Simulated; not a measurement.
# Cr2CdS4: the cost of one run

Computed with an electronic-structure code (DFT r²SCAN, scalar-relativistic, plane waves, PAW (the target; the first runs use scalar-relativistic PBE), unless a step's input says otherwise).

### 1 The system as given

The structure is cubic, space group Fd-3m (No. 227). Conventional cell: a = 10.217 Å, b = 10.217 Å, c = 10.217 Å, α = 90.00°, β = 90.00°, γ = 90.00°. Around Cr (site symmetry -3m) lie 6 S at 2.42 Å. Around Cd (site symmetry -43m) lie 4 S at 2.47 Å. Around S (site symmetry 3m) lie 3 Cr at 2.42 Å and 1 Cd at 2.47 Å.

Coordinates:

```xyz
14
Lattice="0.0000 5.1087 5.1087 5.1087 0.0000 5.1087 5.1087 5.1087 0.0000" Properties=species:S:1:pos:R:3 pbc="T T T"
Cr    6.3859    6.3859    6.3859
Cr    6.3859    3.8315    3.8315
Cr    3.8315    3.8315    6.3859
Cr    3.8315    6.3859    3.8315
Cd    0.0000    0.0000    0.0000
Cd    2.5543    2.5543    2.5543
S     3.9776    3.9776    3.9776
S     8.7941    6.5320    6.5320
S     6.2398    6.2398    3.9776
S     6.5320    8.7941    6.5320
S     3.9776    6.2398    6.2398
S     8.7941    8.7941    8.7941
S     6.2398    3.9776    6.2398
S     6.5320    6.5320    8.7941
```

Starting moments: Cr 3.00 μB.

### 2 Relaxing cell and atoms (PBE, 4×4×4 mesh)

Input file input.yaml:

```yaml
crystal:
  lattice:
    - [0.0, 5.1087, 5.1087]
    - [5.1087, 0.0, 5.1087]
    - [5.1087, 5.1087, 0.0]
  atoms:
    - { symbol: Cr, position: [0.625, 0.625, 0.625], spin: 3.0 }
    - { symbol: Cr, position: [0.125, 0.625, 0.625], spin: 3.0 }
    - { symbol: Cr, position: [0.625, 0.625, 0.125], spin: 3.0 }
    - { symbol: Cr, position: [0.625, 0.125, 0.625], spin: 3.0 }
    - { symbol: Cd, position: [0.0, 0.0, 0.0] }
    - { symbol: Cd, position: [0.25, 0.25, 0.25] }
    - { symbol: S, position: [0.3893, 0.3893, 0.3893] }
    - { symbol: S, position: [0.4179, 0.8607, 0.8607] }
    - { symbol: S, position: [0.3893, 0.3893, 0.8321] }
    - { symbol: S, position: [0.8607, 0.4179, 0.8607] }
    - { symbol: S, position: [0.8321, 0.3893, 0.3893] }
    - { symbol: S, position: [0.8607, 0.8607, 0.8607] }
    - { symbol: S, position: [0.3893, 0.8321, 0.3893] }
    - { symbol: S, position: [0.8607, 0.8607, 0.4179] }
basis:
  ecutwfc: 420
  ecutrho_ratio: 4
kpoints:
  mp_grid: { grid: [4, 4, 4] }
hamiltonian:
  xc: pbe
scf:
  occupations: { method: gaussian, width: 0.05 }
output:
  forces: true
  stress: true
  eigenvalues: true
  populations: true
magnetization:
  spin_polarized: true
relax:
  f_tol: 0.03
  max_steps: 60
  cell: { stress_tol: 0.3 }
```

On the command line:

```
dft run input.yaml --threads 4 --pin off --max-ram 10240MiB --backend cpu --events-out ev --progress --plain --runs-dir out
```

**Question.** How long does this run take on 4 threads of Arm Neoverse N1, shared host, and how much memory does it need?

About 75 s, with a peak of 1.1 GiB.
